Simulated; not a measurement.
# BeSi: a trial structure relaxed, part 2 of 3

Where does BeSi go from the start given, CuAu (L1_0) type (P4/mmm, No. 123)?

DFT PBE, scalar-relativistic, plane waves, PAW. The steps go on from the part before.

### 4 A further run, with the input changed

Contents of input.yaml:

```yaml
crystal:
  lattice:
    - [2.5529317259, 0.0, 0.0]
    - [0.0, 2.5529317259, 0.0]
    - [0.0, 0.0, 3.4257643169]
  atoms:
    - { symbol: Be, position: [0.5, 0.5, 0.5] }
    - { symbol: Si, position: [0.0, 0.0, 0.0] }
basis:
  ecutwfc: 420
kpoints:
  mp_grid: { grid: [20, 20, 16] }
hamiltonian:
  xc: pbe
scf:
  occupations: { method: gaussian, width: 0.1 }
  lower_state_search: full
output:
  forces: true
  eigenvalues: true
  stress: true
```

The run is started by

```sh
$ dft run input.yaml --threads 1 --pin off --max-ram 2560MiB --backend cpu --events-out ev --progress --plain --runs-dir out
```

Log:

```text
Warning: RAYON_NUM_THREADS=1 ignored (pool sized by the plan → 1); use --threads N
the run goes by scf.lower_state_search full: where its kind and settings allow, a search for a lower-energy state can add stability tests and further SCF calculations, which can take many times as long as the SCF (see the manual's entry of the key); standard usually adds fewer, off none
Engine: dft, x86_64-unknown-linux-gnu
Pseudopotentials: kind: paw
Pseudopotential: Be, paw, valence charge 2, recommended cutoff 420 eV (normal), Be.paw
Pseudopotential: Si, paw, valence charge 4, recommended cutoff 420 eV (normal), Si.paw
Functional definition: PBE
  parameter kappa = 0.804
  parameter beta = 0.06672455060314922
  exchange = pbe_x(kappa = kappa, mu = beta*pi^2/3)
  correlation = pbe_c(beta = beta)
Crystal: 2 atoms, lattice volume = 22.327 Å³
Basis set: ecut = 420 eV, 439 PW (Γ), exchange–correlation on 36×36×48 points (8 copies of the dense FFT grid, shifted against one another)
Bands: 7, of which v1, the nominal top of the filled ones, is band 3 counted from 1 (2 counted from 0)
Symmetry: 16 space group operations
Space group: P4/mmm (ITA 123), of the structure as read, at distance tolerance 2.8e-5 Å
k-points: 594 of 6400
Non-local potential: Be, projectors of the file, l = 0: 2, l = 1: 2, l = 2: 1
Non-local potential: Si, projectors of the file, l = 0: 2, l = 1: 2, l = 2: 2
PAW form: soft (Blöchl's): semilocal exchange-correlation on the pseudo side does not see the compensation charge
PAW one-centre angular grid: Be, 110 points (default); XC on 64 Gauss nodes
PAW one-centre angular grid: Si, 110 points (default); XC on 64 Gauss nodes
Initial density: superposition of atomic densities (neutral atoms: chi_scale 0, normalization atom), corrected by the library's trained network
Initial wavefunctions: pseudopotential atomic-orbital guess
Functional: x = pbe(κ = 0.804, μ = 0.2195149727645171), c = pbe(β = 0.06672455060314922)
SCF iter   1: F=—  HF=-727.793447 eV  |F-HF|=—  |Δ(HF+E_count)|=         —  Δρ=4.78e-3  dr2=9.07e-3  ethr=1.77e-3  ⟨swp⟩=5.2  Hψ=35551  notcnv=0
preconditioner: auto → none  [metal: Δε(μ)=0.004 eV  Ē_g=11.139 eV  σ=0.100 eV  W_gap=0.02  n_scr=2 (ndim 8)  ℏωp=19.2 eV  f_vac=0.000  D(μ)=0.61/eV (n_scr^D=2)  sad-step TF]
SCF iter   2: F=—  HF=-727.791244 eV  |F-HF|=—  |Δ(HF+E_count)|=   2.20e-3  Δρ=2.68e-3  dr2=2.76e-3  ethr=1.51e-4  ⟨swp⟩=1.0  Hψ=8910  notcnv=0
SCF iter   3: F=—  HF=-727.790380 eV  |F-HF|=—  |Δ(HF+E_count)|=   8.64e-4  Δρ=1.40e-4  dr2=3.13e-6  ethr=4.61e-5  ⟨swp⟩=2.2  Hψ=5500  notcnv=0
SCF iter   4: F=—  HF=-727.790346 eV  |F-HF|=—  |Δ(HF+E_count)|=   3.38e-5  Δρ=3.64e-5  dr2=4.01e-7  ethr=5.22e-8  ⟨swp⟩=2.0  Hψ=5832  notcnv=0
iter 5 did not close the SCF: its close was put off for the readings that it lacked (scf_convergence_deferred on its scf_iter line)
SCF iter   5: F=-727.790346 eV  HF=-727.790346 eV  |F-HF|=2.77e-8  |Δ(HF+E_count)|=   1.46e-7  Δρ=9.74e-6  dr2=3.72e-8  ethr=6.69e-9  ⟨swp⟩=2.0  Hψ=5789  notcnv=0
SCF iter   6: F=-727.790346 eV  HF=-727.790346 eV  |F-HF|=6.59e-11  |Δ(HF+E_count)|=   1.31e-8  Δρ=9.72e-7  dr2=1.82e-10  ethr=6.21e-10  ⟨swp⟩=2.7  Hψ=14965  notcnv=0
SCF 1 converged in 6 iterations: F = -727.790346 eV  dr2 = 1.82e-10
Symmetry: 1 space group operations
k-points: 3204 of 6400 (time reversal used)
Initial density: read from a saved state, or passed on in memory by an earlier SCF of this step, an earlier step, the calling program or the single point that the run made first
iter 1 solved again at ethr=5.11e-8 eV; its pass at ethr=3.10e-3 eV (dr2=3.07e-6 eV) is discarded
SCF iter   1: F=—  HF=-727.790346 eV  |F-HF|=—  |Δ(HF+E_count)|=         —  Δρ=1.00e-6  dr2=1.92e-10  ethr=5.11e-8  ⟨swp⟩=2.9  Hψ=253935  notcnv=0
eigensolver tolerance schedule: the retry pair's looser diagonalisation over-reported the residual by 15959.02 of it (diagonalisation noise at 0.36 of the residual, at the tolerance the schedule requests for it); recorded, not acted on — ethr = c·dr2/N_el stays at c = 1.0e-1
preconditioner: auto → none  [metal: Δε(μ)=0.007 eV  Ē_g=11.151 eV  σ=0.100 eV  W_gap=0.04  n_scr=2 (ndim 8)  ℏωp=19.2 eV  f_vac=0.000  D(μ)=0.64/eV (n_scr^D=2)]
SCF iter   2: F=-727.790346 eV  HF=-727.790346 eV  |F-HF|=3.18e-12  |Δ(HF+E_count)|=  6.32e-10  Δρ=4.29e-7  dr2=1.72e-11  ethr=3.20e-12  ⟨swp⟩=2.8  Hψ=46599  notcnv=0
SCF 2 converged in 2 iterations: F = -727.790346 eV  dr2 = 1.72e-11
the search or the solves at the SCF's close seem to have found levels that the self-consistency loop had missed (the run counts 1). By its estimate they hold under 1e-12 electrons; where the run keeps them, the occupations were computed again with them
Step cancelled. What follows is not a result of the run: it is the report of the last solve that finished, which converged after 2 SCF iterations.
Free energy (F): -727.790346 eV
Harris-Foulkes:  -727.790346 eV  (|F-HF|=3.18e-12)
Internal energy: -727.787140 eV  (E = F + TS)
E sigma→0 (E₀):  -727.788743 eV
Entropy (-TS):   -0.003206 eV (-1.603 meV/atom)
Fermi energy:    10.049942 eV
--- Per-component energies (eV) ---
  E_band       = 26.274535
  E_kinetic    = 62.196274
  E_local      = 3.579224  (includes V_loc(G=0)·N_el)
  E_nonlocal   = 29.574411
  E_hartree    = 1.630139
  E_xc         = -75.808151
  E_vxc        = -68.756311  (∫ρ·V_xc dr)
  E_paw        = -571.965489  (= ΣΔE_a)
  E_vpaw       = -3.579349  (= ΣTr[D̂ρ^β])
  E_aug_tail   = 0.000006  (compensation charges beyond the density's cutoff)
  E_ewald      = -176.993553
  E_smearing   = -0.003206  (= −TS)
  E_closure    = 0.000000  (closes the sum)
  Σ components = -727.790346   (vs F -727.790346, Δ=0.00e0)
End of that report.
Error: SIGTERM received: cancelled by the caller after 2 completed passes of a stability check
```

It took 55 s on 1 thread of Intel Xeon Platinum 8488C (Sapphire Rapids), shared host.

### 5 Diagnosis

The job was cancelled at its limit on wall time, after 2 passes of a stability check.

### 6 Reference for the rattle test (candidate A)

Contents of input.yaml:

```yaml
crystal:
  lattice:
    - [0.0, -2.5529317259, 0.0]
    - [-5.1058634519, 0.0, 0.0]
    - [0.0, 0.0, -6.8515286337]
  atoms:
    - { symbol: Be, position: [0.5, 0.75, 0.75] }
    - { symbol: Be, position: [0.5, 0.75, 0.25] }
    - { symbol: Be, position: [0.5, 0.25, 0.75] }
    - { symbol: Be, position: [0.5, 0.25, 0.25] }
    - { symbol: Si, position: [0.0, 0.5, 0.0] }
    - { symbol: Si, position: [0.0, 0.5, 0.5] }
    - { symbol: Si, position: [0.0, 0.0, 0.0] }
    - { symbol: Si, position: [0.0, 0.0, 0.5] }
basis:
  ecutwfc: 420
kpoints:
  mp_grid: { grid: [10, 6, 4] }
hamiltonian:
  xc: pbe
scf:
  occupations: { method: gaussian, width: 0.1 }
output:
  forces: true
  stress: true
  eigenvalues: true
```

The run is started by

```sh
$ dft run input.yaml --threads 1 --pin off --max-ram 2560MiB --backend cpu --events-out ev --progress --plain --runs-dir out
```

Log, cut to the lines that bear on the results:

```text
[...]
SCF converged after 6 iterations
Free energy (F): -2911.151970 eV
[...]
E sigma→0 (E₀):  -2911.143892 eV
Entropy (-TS):   -0.016155 eV (-2.019 meV/atom)
Fermi energy:    10.064459 eV
[...]
--- Forces (eV/Å), atoms counted from 1 ---
  atom   1  Be     0.00000000     0.00000000     0.00000000
  atom   2  Be     0.00000000     0.00000000     0.00000000
  atom   3  Be     0.00000000     0.00000000     0.00000000
[...]
--- Stress (GPa, compression-positive) ---
       -1.432640       0.000000       0.000000
        0.000000      -0.489360       0.000000
        0.000000      -0.000000       1.311316
  P = ⅓ Tr σ = -0.2036 GPa (-2.036 kbar)
--- Band table (eV; the first three rows and the last of 72) ---
  k-point 0: bands = ["-3.8835", "-2.3414", "0.6413", "0.9158", "2.1115", "3.1194", "3.1392", "4.3322", "6.4096", "7.4444", "10.0976", "11.5818", "11.8187", "13.4606", "15.1501", "15.1503", "16.2488", "16.5455", "17.7249", "17.9115"]
[...]
```

It took 6.9 s on 1 thread of Intel Xeon Platinum 8488C (Sapphire Rapids), shared host; peak memory 0.42 GiB.

The cell is 4 times the relaxed one, so that distortions of longer period can show.

[end of part 2 of 3]
